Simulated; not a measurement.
**LaC2: from a guess to a relaxed structure**

Where does this trial cell of LaC2 go when cell and atoms are let free?

Method: DFT PBE, scalar-relativistic, plane waves, PAW.

**1. The starting structure**

The structure is hexagonal, space group P6/mmm (No. 191). Conventional cell: a = 3.566 Å, b = 3.566 Å, c = 4.497 Å, α = 90.00°, β = 90.00°, γ = 120.00°. La (site symmetry 6/mmm) has 6 C at 2.06 Å as nearest neighbours. C (site symmetry -6m2) is surrounded by 3 La at 2.06 Å and 3 C at 2.06 Å.

Structure file:

```cif
data_structure
_symmetry_space_group_name_H-M 'P 1'
_symmetry_Int_Tables_number 1
_cell_length_a 3.5659
_cell_length_b 3.5659
_cell_length_c 4.4965
_cell_angle_alpha 90.000
_cell_angle_beta 90.000
_cell_angle_gamma 120.000
_cell_volume 49.52
loop_
_atom_site_label
_atom_site_type_symbol
_atom_site_fract_x
_atom_site_fract_y
_atom_site_fract_z
_atom_site_occupancy
La1 La 0.00000 0.00000 0.00000 1
C1 C 0.33333 0.66667 0.00000 1
C2 C 0.66667 0.33333 0.00000 1
```

A structure generator made this guess: random cell by space group and Wyckoff sites (P6/mmm, No. 191). Lengths come from tabulated atomic sizes and are only a guess.

**2. The guess as it stands, on a coarse mesh**

The input, input.yaml:

```yaml
crystal:
  lattice:
    - [3.5658789, 0.0, 0.0]
    - [-1.78293945, 3.08814172, 0.0]
    - [0.0, 0.0, 4.49653266]
  atoms:
    - { symbol: La, position: [0.0, 0.0, 0.0] }
    - { symbol: C, position: [0.33333333, 0.66666667, 0.0] }
    - { symbol: C, position: [0.66666667, 0.33333333, 0.0] }
basis:
  ecutwfc: 420
kpoints:
  mp_grid: { grid: [6, 6, 4] }
hamiltonian:
  xc: pbe
scf:
  occupations: { method: gaussian, width: 0.1 }
  lower_state_search: "off"
output:
  forces: true
  stress: true
  eigenvalues: true
```

Started as:

```sh
$ dft run input.yaml --threads 1 --pin off --max-ram 2048MiB --backend cpu --events-out ev --progress --plain --runs-dir out
```

Output, cut to the lines that bear on the results:

```text
Warning: RAYON_NUM_THREADS=1 ignored (pool sized by the plan → 1); use --threads N
[...]
Pseudopotentials: kind: paw
Pseudopotential: La, paw, valence charge 11, recommended cutoff 420 eV (normal), La.paw
Pseudopotential: C, paw, valence charge 4, recommended cutoff 420 eV (normal), C.paw
Functional definition: PBE
[...]
Crystal: 3 atoms, lattice volume = 49.516 Å³
Basis set: ecut = 420 eV, 969 PW (Γ), exchange–correlation on 48×48×64 points (8 copies of the dense FFT grid, shifted against one another)
Bands: 14, of which v1, the nominal top of the filled ones, is band 10 counted from 1 (9 counted from 0)
Symmetry: 24 space group operations
Space group: P6/mmm (ITA 191), of the structure as read, at distance tolerance 3.7e-5 Å
[...]
SCF converged after 7 iterations
Free energy (F): -6741.330177 eV
[...]
E sigma→0 (E₀):  -6741.326235 eV
Entropy (-TS):   -0.007884 eV (-2.628 meV/atom)
Fermi energy:    9.933205 eV
[...]
--- Forces (eV/Å), atoms counted from 1 ---
  atom   1  La    -0.00000000     0.00000000     0.00000000
  atom   2  C      0.00000000     0.00000000    -0.00000000
  atom   3  C      0.00000000    -0.00000000     0.00000000
[...]
--- Stress (GPa, compression-positive) ---
       88.168199       0.000000       0.000000
        0.000000      88.168199       0.000000
        0.000000       0.000000       0.381246
  P = ⅓ Tr σ = 58.9059 GPa (589.059 kbar)
--- Band table (eV; the first three rows and the last of 21) ---
  k-point 0: bands = ["-21.4819", "-5.5588", "-5.5588", "-5.0119", "-1.4984", "2.5099", "2.5099", "3.6992", "7.9514", "9.3087", "12.1632", "14.4896", "14.4896", "14.5992"]
[...]
```

It took 1.5 s on 1 thread of Arm Neoverse V2, shared host; peak memory 0.36 GiB.

From the probe: pressure 58.9 GPa, largest force 0.00 eV/Å, gap on this mesh none (metal). A cheap, loose relaxation comes first.

**3. A loose first relaxation**

input.yaml: that of step 2 with these lines changed.

```diff
@@ -22 +22,6 @@
   eigenvalues: true
+relax:
+  adjacent_minimum: "off"
+  f_tol: 0.04
+  max_steps: 70
+  cell: { stress_tol: 0.4 }
```

Started as:

```sh
$ dft run input.yaml --threads 1 --pin off --max-ram 2048MiB --backend cpu --events-out ev --progress --plain --runs-dir out
```

Output:

```text
Warning: RAYON_NUM_THREADS=1 ignored (pool sized by the plan → 1); use --threads N
Engine: dft, aarch64-unknown-linux-gnu
[... 4 set-up lines as earlier in the session ...]
  parameter kappa = 0.804
  parameter beta = 0.06672455060314922
  exchange = pbe_x(kappa = kappa, mu = beta*pi^2/3)
  correlation = pbe_c(beta = beta)
Crystal: 3 atoms, lattice volume = 49.516 Å³
Basis set: ecut = 420 eV, 969 PW (Γ), exchange–correlation on 48×48×64 points (8 copies of the dense FFT grid, shifted against one another)
Bands: 14, of which v1, the nominal top of the filled ones, is band 10 counted from 1 (9 counted from 0)
[... 2 set-up lines as earlier in the session ...]
k-points: 21 of 144
Non-local potential: La, projectors of the file, l = 0: 3, l = 1: 2, l = 2: 2, l = 3: 3
Non-local potential: C, projectors of the file, l = 0: 2, l = 1: 2, l = 2: 1
PAW form: soft (Blöchl's): semilocal exchange-correlation on the pseudo side does not see the compensation charge
PAW one-centre angular grid: La, 590 points (default); XC on 64 Gauss nodes
PAW one-centre angular grid: C, 110 points (default); XC on 64 Gauss nodes
Initial density: superposition of atomic densities (neutral atoms: chi_scale 0, normalization atom), corrected by the library's trained network
Initial wavefunctions: pseudopotential atomic-orbital guess
Functional: x = pbe(κ = 0.804, μ = 0.2195149727645171), c = pbe(β = 0.06672455060314922)
SCF iter   1: F=—  HF=-6741.364440 eV  |F-HF|=—  |Δ(HF+E_count)|=         —  Δρ=1.84e-2  dr2=1.80e-1  ethr=1.77e-3  ⟨swp⟩=4.2  Hψ=1569  notcnv=0
preconditioner: auto → LDOS  [insulator: Δε(μ)=0.205 eV  Ē_g=11.730 eV  σ=0.100 eV  W_gap=0.78  n_scr=8 (ndim 8)  ℏωp=21.8 eV  f_vac=0.144  D(μ)=1.76/eV (n_scr^D=20)  ε∞_Penn≈4.4  β→1.0]
SCF iter   2: F=—  HF=-6741.331674 eV  |F-HF|=—  |Δ(HF+E_count)|=   3.28e-2  Δρ=8.93e-3  dr2=1.63e-2  ethr=9.46e-4  ⟨swp⟩=3.0  Hψ=719  notcnv=0  defer=7
SCF iter   3: F=—  HF=-6741.330395 eV  |F-HF|=—  |Δ(HF+E_count)|=   1.28e-3  Δρ=2.00e-3  dr2=2.01e-3  ethr=8.60e-5  ⟨swp⟩=2.3  Hψ=513  notcnv=0  defer=7
SCF iter   4: F=—  HF=-6741.330217 eV  |F-HF|=—  |Δ(HF+E_count)|=   1.78e-4  Δρ=6.46e-4  dr2=1.82e-4  ethr=1.06e-5  ⟨swp⟩=2.7  Hψ=546  notcnv=0  defer=7
SCF iter   5: F=—  HF=-6741.330183 eV  |F-HF|=—  |Δ(HF+E_count)|=   3.38e-5  Δρ=1.16e-4  dr2=7.54e-6  ethr=9.59e-7  ⟨swp⟩=2.3  Hψ=422  notcnv=0  defer=7
SCF iter   6: F=—  HF=-6741.330177 eV  |F-HF|=—  |Δ(HF+E_count)|=   6.47e-6  Δρ=1.60e-5  dr2=9.19e-8  ethr=5.26e-10  ⟨swp⟩=6.6  Hψ=1874  notcnv=0
SCF iter   7: F=-6741.330177 eV  HF=-6741.330177 eV  |F-HF|=1.31e-9  |Δ(HF+E_count)|=   3.63e-8  Δρ=1.98e-6  dr2=1.02e-9  ethr=4.84e-10  ⟨swp⟩=3.3  Hψ=1233  notcnv=0
SCF 1 converged in 7 iterations: F = -6741.330177 eV  dr2 = 1.02e-9
relax step   1: F+E_penalty+E_count = -6741.33017707 eV  Δ(F+E_penalty+E_count) = +0.000e0 eV  max|allowed force component| = 1.850e-17 eV/Å  Δτ_max = 0.0000 Å  P = +58.906 GPa  Ω = 49.516 Å³  (7 SCF iters, dr2 threshold 1.00e-7 eV, accepted)
Crystal: 3 atoms, lattice volume = 54.481 Å³
Basis set: ecut = 420 eV, 1059 PW (Γ), exchange–correlation on 48×48×64 points (8 copies of the dense FFT grid, shifted against one another)
Initial density: handed on by an earlier stage of this run
Initial wavefunctions: those handed on with the density
iter 1 solved again at ethr=2.45e-3 eV; its pass at ethr=3.10e-3 eV (dr2=4.66e-1 eV) is discarded
SCF iter   1: F=—  HF=-6743.591882 eV  |F-HF|=—  |Δ(HF+E_count)|=         —  Δρ=2.28e-2  dr2=4.67e-1  ethr=2.45e-3  ⟨swp⟩=1.0  Hψ=2671  notcnv=0
preconditioner: auto → LDOS  [metal: Δε(μ)=0.172 eV  Ē_g=11.117 eV  σ=0.100 eV  W_gap=0.49  n_scr=8 (ndim 8)  ℏωp=20.7 eV  f_vac=0.205  D(μ)=3.78/eV (n_scr^D=40)  β→1.0]
SCF iter   2: F=—  HF=-6743.481829 eV  |F-HF|=—  |Δ(HF+E_count)|=   1.10e-1  Δρ=1.21e-2  dr2=1.28e-1  ethr=2.45e-3  ⟨swp⟩=2.6  Hψ=457  notcnv=0
SCF iter   3: F=—  HF=-6743.457493 eV  |F-HF|=—  |Δ(HF+E_count)|=   2.43e-2  Δρ=4.34e-3  dr2=8.10e-3  ethr=6.74e-4  ⟨swp⟩=3.0  Hψ=508  notcnv=0
SCF iter   4: F=—  HF=-6743.457448 eV  |F-HF|=—  |Δ(HF+E_count)|=   4.52e-5  Δρ=2.22e-3  dr2=4.22e-3  ethr=4.26e-5  ⟨swp⟩=2.4  Hψ=488  notcnv=0  defer=3
SCF iter   5: F=—  HF=-6743.456421 eV  |F-HF|=—  |Δ(HF+E_count)|=   1.03e-3  Δρ=5.69e-4  dr2=1.70e-4  ethr=2.22e-5  ⟨swp⟩=2.7  Hψ=567  notcnv=0  defer=3
SCF iter   6: F=—  HF=-6743.456644 eV  |F-HF|=—  |Δ(HF+E_count)|=   2.23e-4  Δρ=1.90e-4  dr2=6.52e-5  ethr=8.97e-7  ⟨swp⟩=2.1  Hψ=451  notcnv=0  defer=3
SCF iter   7: F=—  HF=-6743.456651 eV  |F-HF|=—  |Δ(HF+E_count)|=   7.61e-6  Δρ=3.91e-5  dr2=1.02e-6  ethr=3.43e-7  ⟨swp⟩=2.9  Hψ=476  notcnv=0  defer=3
SCF iter   8: F=—  HF=-6743.456654 eV  |F-HF|=—  |Δ(HF+E_count)|=   2.44e-6  Δρ=2.80e-5  dr2=1.34e-6  ethr=1.58e-9  ⟨swp⟩=7.1  Hψ=1709  notcnv=0
SCF iter   9: F=-6743.456654 eV  HF=-6743.456654 eV  |F-HF|=2.97e-10  |Δ(HF+E_count)|=   1.66e-7  Δρ=4.18e-6  dr2=1.69e-8  ethr=1.58e-9  ⟨swp⟩=3.5  Hψ=1352  notcnv=0
the search or the solves at the SCF's close seem to have found levels that the self-consistency loop had missed (the run counts 2). By its estimate they hold under 1e-12 electrons; where the run keeps them, the occupations were computed again with them
SCF 2 converged in 9 iterations: F = -6743.456654 eV  dr2 = 1.69e-8
relax step   2: F+E_penalty+E_count = -6743.45665411 eV  Δ(F+E_penalty+E_count) = -2.126e0 eV  max|allowed force component| = 7.401e-17 eV/Å  Δτ_max = 0.0000 Å  P = +35.392 GPa  Ω = 54.481 Å³  energy of the carried Pulay correction = -4.832e-3 eV  (9 SCF iters, dr2 threshold 3.00e-7 eV, accepted)
Crystal: 3 atoms, lattice volume = 59.754 Å³
Basis set: ecut = 420 eV, 1167 PW (Γ), exchange–correlation on 48×48×64 points (8 copies of the dense FFT grid, shifted against one another)
iter 1 solved again at ethr=1.82e-3 eV; its pass at ethr=3.10e-3 eV (dr2=3.46e-1 eV) is discarded
SCF iter   1: F=—  HF=-6744.810422 eV  |F-HF|=—  |Δ(HF+E_count)|=         —  Δρ=1.87e-2  dr2=3.47e-1  ethr=1.82e-3  ⟨swp⟩=1.0  Hψ=2765  notcnv=0
preconditioner: auto → LDOS  [metal: Δε(μ)=0.045 eV  Ē_g=10.613 eV  σ=0.100 eV  W_gap=0.24  n_scr=8 (ndim 8)  ℏωp=19.8 eV  f_vac=0.209  D(μ)=5.19/eV (n_scr^D=70)  β→1.0]
SCF iter   2: F=—  HF=-6744.742913 eV  |F-HF|=—  |Δ(HF+E_count)|=   6.75e-2  Δρ=8.71e-3  dr2=7.00e-2  ethr=1.82e-3  ⟨swp⟩=3.0  Hψ=476  notcnv=0
SCF iter   3: F=—  HF=-6744.731016 eV  |F-HF|=—  |Δ(HF+E_count)|=   1.19e-2  Δρ=4.05e-3  dr2=1.11e-2  ethr=3.69e-4  ⟨swp⟩=3.2  Hψ=528  notcnv=0
SCF iter   4: F=—  HF=-6744.729733 eV  |F-HF|=—  |Δ(HF+E_count)|=   1.28e-3  Δρ=1.29e-3  dr2=1.63e-3  ethr=5.86e-5  ⟨swp⟩=2.4  Hψ=508  notcnv=0
SCF iter   5: F=—  HF=-6744.729312 eV  |F-HF|=—  |Δ(HF+E_count)|=   4.21e-4  Δρ=1.92e-4  dr2=4.82e-5  ethr=8.60e-6  ⟨swp⟩=2.3  Hψ=556  notcnv=0
SCF iter   6: F=—  HF=-6744.729356 eV  |F-HF|=—  |Δ(HF+E_count)|=   4.42e-5  Δρ=3.87e-5  dr2=8.22e-7  ethr=2.54e-7  ⟨swp⟩=2.1  Hψ=489  notcnv=0
SCF iter   7: F=-6744.729356 eV  HF=-6744.729356 eV  |F-HF|=3.78e-8  |Δ(HF+E_count)|=   3.04e-8  Δρ=9.57e-6  dr2=9.70e-8  ethr=1.58e-9  ⟨swp⟩=7.4  Hψ=1698  notcnv=0
SCF 3 converged in 7 iterations: F = -6744.729356 eV  dr2 = 9.70e-8
relax step   3: F+E_penalty+E_count = -6744.72935572 eV  Δ(F+E_penalty+E_count) = -1.273e0 eV  max|allowed force component| = 4.934e-17 eV/Å  Δτ_max = 0.0000 Å  P = +18.565 GPa  Ω = 59.754 Å³  energy of the carried Pulay correction = -9.433e-3 eV  (7 SCF iters, dr2 threshold 3.00e-7 eV, accepted)
[... from here on, the SCF cycles and remarks between the steps are left out ...]
relax step   4: F+E_penalty+E_count = -6745.32451601 eV  Δ(F+E_penalty+E_count) = -5.952e-1 eV  max|allowed force component| = 3.577e-16 eV/Å  Δτ_max = 0.0000 Å  P = +6.038 GPa  Ω = 65.641 Å³  energy of the carried Pulay correction = -1.414e-2 eV  (6 SCF iters, dr2 threshold 3.00e-7 eV, accepted)
relax step   5: F+E_penalty+E_count = -6745.41190619 eV  Δ(F+E_penalty+E_count) = -8.739e-2 eV  max|allowed force component| = 1.684e-15 eV/Å  Δτ_max = 0.0000 Å  P = +0.860 GPa  Ω = 70.382 Å³  energy of the carried Pulay correction = -1.818e-2 eV  (6 SCF iters, dr2 threshold 3.00e-7 eV, accepted)
relax step   6: F+E_penalty+E_count = -6745.41325730 eV  Δ(F+E_penalty+E_count) = -1.351e-3 eV  max|allowed force component| = 8.758e-16 eV/Å  Δτ_max = 0.0000 Å  P = -0.004 GPa  Ω = 71.751 Å³  energy of the carried Pulay correction = -1.942e-2 eV  (5 SCF iters, dr2 threshold 3.00e-7 eV, accepted)
relax step   7: F+E_penalty+E_count = -6745.54898243 eV  Δ(F+E_penalty+E_count) = -1.357e-1 eV  max|allowed force component| = 6.415e-16 eV/Å  Δτ_max = 0.0000 Å  P = +1.813 GPa  Ω = 71.751 Å³  stress off target by 2.23e0 GPa  SCF on the basis re-selected at this cell (its energy is not comparable with the rows above)  (6 SCF iters)
relax step   8: F+E_penalty+E_count = -6745.56936864 eV  Δ(F+E_penalty+E_count) = -2.039e-2 eV  max|allowed force component| = 3.454e-16 eV/Å  Δτ_max = 0.0000 Å  P = +0.493 GPa  Ω = 76.242 Å³  energy of the carried Pulay correction = -4.654e-3 eV  (5 SCF iters, dr2 threshold 3.00e-7 eV, accepted)
relax step   9: F+E_penalty+E_count = -6745.57079345 eV  Δ(F+E_penalty+E_count) = -1.425e-3 eV  max|allowed force component| = 2.035e-15 eV/Å  Δτ_max = 0.0000 Å  P = -0.204 GPa  Ω = 80.342 Å³  energy of the carried Pulay correction = -1.097e-2 eV  (5 SCF iters, dr2 threshold 3.00e-7 eV, accepted)
relax step  10: F+E_penalty+E_count = -6745.58660662 eV  Δ(F+E_penalty+E_count) = -1.581e-2 eV  max|allowed force component| = 2.085e-15 eV/Å  Δτ_max = 0.0000 Å  P = -0.140 GPa  Ω = 80.342 Å³  stress off target by 4.36e-1 GPa  SCF on the basis re-selected at this cell (its energy is not comparable with the rows above)  (5 SCF iters)
relax step  11: F+E_penalty+E_count = -6745.58969731 eV  Δ(F+E_penalty+E_count) = -3.091e-3 eV  max|allowed force component| = 1.468e-15 eV/Å  Δτ_max = 0.0000 Å  P = -0.238 GPa  Ω = 83.239 Å³  energy of the carried Pulay correction = -2.604e-3 eV  (5 SCF iters, dr2 threshold 3.00e-7 eV, accepted)
relax step  12: F+E_penalty+E_count = -6745.58897839 eV  Δ(F+E_penalty+E_count) = +7.189e-4 eV  max|allowed force component| = 2.714e-16 eV/Å  Δτ_max = 0.0000 Å  P = -0.159 GPa  Ω = 86.524 Å³  energy of the carried Pulay correction = -6.462e-3 eV  (7 SCF iters, dr2 threshold 3.00e-7 eV, accepted)
Basis set: ecut = 420 eV, 1681 PW (Γ), exchange–correlation on 60×60×80 points (8 copies of the dense FFT grid, shifted against one another)
iter 1 solved again at ethr=1.74e-7 eV; its pass at ethr=3.10e-3 eV (dr2=3.30e-5 eV) is discarded
SCF iter   1: F=—  HF=-6745.598449 eV  |F-HF|=—  |Δ(HF+E_count)|=         —  Δρ=3.33e-4  dr2=1.99e-5  ethr=1.74e-7  ⟨swp⟩=3.4  Hψ=2426  notcnv=0
preconditioner: auto → LDOS  [metal: Δε(μ)=0.052 eV  Ē_g=10.189 eV  σ=0.100 eV  W_gap=0.29  n_scr=20 (ndim 8)  ℏωp=16.5 eV  f_vac=0.306  D(μ)=2.46/eV (n_scr^D=22)  β→1.0]
SCF iter   2: F=—  HF=-6745.598592 eV  |F-HF|=—  |Δ(HF+E_count)|=   1.43e-4  Δρ=4.56e-5  dr2=8.85e-7  ethr=1.05e-7  ⟨swp⟩=2.0  Hψ=410  notcnv=0
SCF iter   3: F=—  HF=-6745.598591 eV  |F-HF|=—  |Δ(HF+E_count)|=   4.39e-7  Δρ=6.72e-6  dr2=5.29e-8  ethr=4.66e-9  ⟨swp⟩=2.0  Hψ=409  notcnv=0
SCF iter   4: F=—  HF=-6745.598591 eV  |F-HF|=—  |Δ(HF+E_count)|=   8.19e-9  Δρ=2.10e-6  dr2=4.20e-9  ethr=2.78e-10  ⟨swp⟩=2.8  Hψ=519  notcnv=0
SCF iter   5: F=-6745.598591 eV  HF=-6745.598591 eV  |F-HF|=2.36e-10  |Δ(HF+E_count)|=  3.76e-10  Δρ=4.94e-7  dr2=3.55e-10  ethr=1.01e-11  ⟨swp⟩=5.6  Hψ=1152  notcnv=0
SCF 13 converged in 5 iterations: F = -6745.598591 eV  dr2 = 3.55e-10
relax step  13: F+E_penalty+E_count = -6745.59859142 eV  Δ(F+E_penalty+E_count) = -9.613e-3 eV  max|allowed force component| = 2.345e-16 eV/Å  Δτ_max = 0.0000 Å  P = -0.112 GPa  Ω = 86.524 Å³  stress off target by 2.72e-1 GPa  SCF on the basis re-selected at this cell (its energy is not comparable with the rows above)  (5 SCF iters)
basis re-selected at this cell: Δ(F+E_penalty+E_count) = -9.613e-3 eV, ΔP = +0.047 GPa vs the last step (what re-selecting the basis moved, of the pressure what is left beyond the Pulay correction that the steps carried, after the strain that the cell walked since its last selection, with what the two solves' SCF thresholds leave and, on support functions, any second-order correction that the steps lacked; it is no measure of the basis error at this ecutwfc). The dense FFT grid was sized anew with the basis: this SCF ran on 30×30×40 points, the steps before it on 30×30×36, so part of this shift can come from that change (see relax.cell in the input reference). This SCF's stress stands 2.72e-1 GPa from its target on what of the cell is left free (relax.cell.stress_tol is 4.00e-1 GPa) and its largest allowed force component is 2.34e-16 eV/Å (relax.f_tol is 4.00e-2 eV/Å): within both
SCF converged after 5 iterations
Free energy (F): -6745.598591 eV
Harris-Foulkes:  -6745.598591 eV  (|F-HF|=2.36e-10)
Internal energy: -6745.586274 eV  (E = F + TS)
E sigma→0 (E₀):  -6745.592432 eV
Entropy (-TS):   -0.012318 eV (-4.106 meV/atom)
Fermi energy:    4.561160 eV
--- Per-component energies (eV) ---
  E_band       = -120.662652
  E_kinetic    = 354.531232
  E_local      = -1192.268090  (includes V_loc(G=0)·N_el)
  E_nonlocal   = 153.713634
  E_hartree    = 449.473647
  E_xc         = -231.341959
  E_vxc        = -261.064700  (∫ρ·V_xc dr)
  E_paw        = -5613.423692  (= ΣΔE_a)
  E_vpaw       = -74.521778  (= ΣTr[D̂ρ^β])
  E_aug_tail   = 0.000006  (compensation charges beyond the density's cutoff)
  E_ewald      = -666.271051
  E_smearing   = -0.012318  (= −TS)
  E_closure    = -0.000000  (closes the sum)
  Σ components = -6745.598591   (vs F -6745.598591, Δ=0.00e0)
--- Forces (eV/Å), atoms counted from 1 ---
  atom   1  La    -0.00000000     0.00000000     0.00000000
  atom   2  C      0.00000000     0.00000000    -0.00000000
  atom   3  C      0.00000000     0.00000000     0.00000000
  max |Σ_I F_I| component: 7.40e-17 eV/Å
--- Stress (GPa, compression-positive) ---
       -0.272001      -0.000000       0.000000
       -0.000000      -0.272001       0.000000
        0.000000       0.000000       0.206570
  P = ⅓ Tr σ = -0.1125 GPa (-1.125 kbar)
--- Band table (eV; the first three rows and the last of 21) ---
  k-point 0: bands = ["-27.1710", "-11.1079", "-11.0390", "-11.0390", "-6.4147", "-2.3397", "0.1093", "0.1093", "2.7654", "4.9517", "5.9986", "7.0894", "7.0894", "7.7287"]
  k-point 1: bands = ["-27.1709", "-11.1144", "-11.0387", "-11.0387", "-6.4104", "-2.3381", "0.1114", "0.1114", "2.5981", "5.6524", "5.9780", "7.0910", "7.0910", "7.7222"]
  k-point 2: bands = ["-27.1708", "-11.1208", "-11.0385", "-11.0385", "-6.4061", "-2.3366", "0.1134", "0.1134", "2.4683", "5.9575", "7.0927", "7.0927", "7.1817", "7.2428"]
  k-point 20: bands = ["-27.1011", "-11.9217", "-11.9217", "-11.0153", "-3.4449", "-3.4449", "0.9119", "2.8116", "2.8116", "4.9830", "4.9830", "5.7799", "7.7375", "7.9145"]
--- Relaxed structure (10 steps of the walk, 10 accepted, 3 SCFs on fresh bases) ---
  F+E_penalty+E_count = -6745.59859142 eV   max|allowed force component| = 2.345e-16 eV/Å   (the final SCF, on the basis selected at the relaxed cell)
  cell:  # Å, volume = 86.5240 Å³
    - [4.237224485227386, 1.1423940954856706e-32, -1.496177805820251e-33]
    - [-2.118612242613693, 3.6695440457443573, 2.4332624631843233e-17]
    - [-2.5155508833986683e-33, 3.5429864100607143e-17, 5.5647166050931895]
  atoms:
    - { symbol: La, position: [-1.055812547002624e-33, -1.567761405755181e-34, 1.9020982875047158e-50] }
    - { symbol: C, position: [0.33333333333333326, 0.6666666666666665, 3.851859888774472e-34] }
    - { symbol: C, position: [0.6666666666666666, 0.33333333333333326, 5.7777898331617076e-34] }
```

Wall time 25 s (1 thread of Arm Neoverse V2, shared host); peak memory 0.42 GiB.

Step by step:

```csv
step,E - E(step 1) (eV/cell),largest force component (eV/Å),pressure (GPa),volume (Å³)
1,0.0000,0.0000,58.91,49.52
2,-2.1265,0.0000,35.39,54.48
3,-3.3992,0.0000,18.56,59.75
4,-3.9943,0.0000,6.04,65.64
5,-4.0817,0.0000,0.86,70.38
6,-4.0831,0.0000,0.00,71.75
7,-4.2188,0.0000,1.81,71.75
8,-4.2392,0.0000,0.49,76.24
9,-4.2406,0.0000,-0.20,80.34
10,-4.2564,0.0000,-0.14,80.34
11,-4.2595,0.0000,-0.24,83.24
12,-4.2588,0.0000,-0.16,86.52
13,-4.2684,0.0000,-0.11,86.52
```

Step 1 is the start. Steps 7, 10, 13 each repeat the geometry before them on a plane-wave basis chosen anew, so the energy can jump there without any move. The walk judges its steps with a correction for the finite basis (Pulay term) that this column leaves out, so accepted steps can climb here and lower ones be refused.

|  | before | after | change |
| --- | --- | --- | --- |
| a (Å) | 3.566 | 4.237 | +18.8 % |
| b (Å) | 3.566 | 4.237 | +18.8 % |
| c (Å) | 4.497 | 5.565 | +23.8 % |
| volume (Å³/atom) | 16.51 | 28.84 | +74.7 % |
| shortest distance (Å) | 2.059 | 2.446 | +18.8 % |
| space group (0.01 Å) | P6/mmm | P6/mmm | same |

The end holds layers, chains or molecules that no bond joins, and this functional has no dispersion term, so the space between them comes out too large.

Forces and stress were held to the start's 24 operations: a distortion of lower symmetry was not tested.

[end of part 1 of 3]
